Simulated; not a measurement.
# Cd4SbO: a trial structure relaxed

Where does this trial cell of Cd4SbO go when cell and atoms are let free?

Program: an electronic-structure code. Level of theory: DFT PBE, scalar-relativistic, plane waves, PAW. These are calculated values, not measurements.

1 further run of the same task is left out (it didn't finish).

## 1. The structure to begin with

The structure is cubic, space group P-43m (No. 215). Conventional cell: a = 4.855 Å, b = 4.855 Å, c = 4.855 Å, α = 90.00°, β = 90.00°, γ = 90.00°. Cd (site symmetry 3m) has 1 O at 1.24 Å as nearest neighbours. Around Sb (site symmetry -43m) lie 4 Cd at 2.96 Å. O (site symmetry -43m) is surrounded by 4 Cd at 1.24 Å.

Coordinates:

```
Cd Sb O
1.0
     4.85471    0.00000    0.00000
     0.00000    4.85471    0.00000
     0.00000    0.00000    4.85471
Cd Sb O
4 1 1
Direct
  0.14800 0.14800 0.14800
  0.14800 0.85200 0.85200
  0.85200 0.85200 0.14800
  0.85200 0.14800 0.85200
  0.50000 0.50000 0.50000
  0.00000 0.00000 0.00000
```

Recipe of the guess: species swapped into a database cell of H4BrN (P-43m, No. 215), with Cd on the H sites, Sb on the Br sites and O on the N sites. The dimensions are guesses.

## 2. A first look at the guess

Contents of input.yaml:

```yaml
crystal:
  lattice:
    - [4.8547133, 0.0, 0.0]
    - [0.0, 4.8547133, 0.0]
    - [0.0, 0.0, 4.8547133]
  atoms:
    - { symbol: Cd, position: [0.148, 0.148, 0.148] }
    - { symbol: Cd, position: [0.148, 0.852, 0.852] }
    - { symbol: Cd, position: [0.852, 0.852, 0.148] }
    - { symbol: Cd, position: [0.852, 0.148, 0.852] }
    - { symbol: Sb, position: [0.5, 0.5, 0.5] }
    - { symbol: O, position: [0.0, 0.0, 0.0] }
basis:
  ecutwfc: 420
kpoints:
  mp_grid: { grid: [4, 4, 4] }
hamiltonian:
  xc: pbe
scf:
  occupations: { method: gaussian, width: 0.1 }
  lower_state_search: "off"
output:
  forces: true
  stress: true
  eigenvalues: true
```

Started as:

```sh
> dft run input.yaml --threads 1 --pin off --max-ram 2560MiB --backend cpu --events-out ev --progress --plain --runs-dir out
```

Standard output, cut to the lines that bear on the results:

```text
Warning: RAYON_NUM_THREADS=1 ignored (pool sized by the plan → 1); use --threads N
[...]
Pseudopotentials: kind: paw
Pseudopotential: Cd, paw, valence charge 20, recommended cutoff 420 eV (normal), Cd.paw
Pseudopotential: Sb, paw, valence charge 15, recommended cutoff 420 eV (normal), Sb.paw
Pseudopotential: O, paw, valence charge 6, recommended cutoff 420 eV (normal), O.paw
Functional definition: PBE
[...]
Crystal: 6 atoms, lattice volume = 114.417 Å³
Basis set: ecut = 420 eV, 2205 PW (Γ), exchange–correlation on 72×72×72 points (8 copies of the dense FFT grid, shifted against one another)
Bands: 61, of which v1, the nominal top of the filled ones, is band 51 counted from 1 (50 counted from 0)
Symmetry: 24 space group operations
[...]
SCF converged after 11 iterations
Free energy (F): -39949.578142 eV
[...]
E sigma→0 (E₀):  -39949.553305 eV
Entropy (-TS):   -0.049673 eV (-8.279 meV/atom)
Fermi energy:    16.103640 eV
[...]
--- Forces (eV/Å), atoms counted from 1 ---
  atom   1  Cd    82.11789515    82.11789515    82.11789515
  atom   2  Cd    82.11789515   -82.11789515   -82.11789515
  atom   3  Cd   -82.11789515   -82.11789515    82.11789515
  atom   4  Cd   -82.11789515    82.11789515   -82.11789515
  atom   5  Sb     0.00000000     0.00000000    -0.00000000
  atom   6  O     -0.00000000     0.00000000     0.00000000
[...]
--- Stress (GPa, compression-positive) ---
      328.500169       0.000000      -0.000000
        0.000000     328.500169       0.000000
       -0.000000       0.000000     328.500169
  P = ⅓ Tr σ = 328.5002 GPa (3285.002 kbar)
--- Band table (eV; the first three rows and the last of 10) ---
[...]
```

It took 15 s on 1 thread of Intel Xeon at 2.70GHz, shared host; peak memory 0.39 GiB.

Read-out: pressure 328.5 GPa, largest force 142.23 eV/Å, gap on this mesh none (metal). A cheap, loose relaxation comes first.

(Continued in part 2 of 3.)
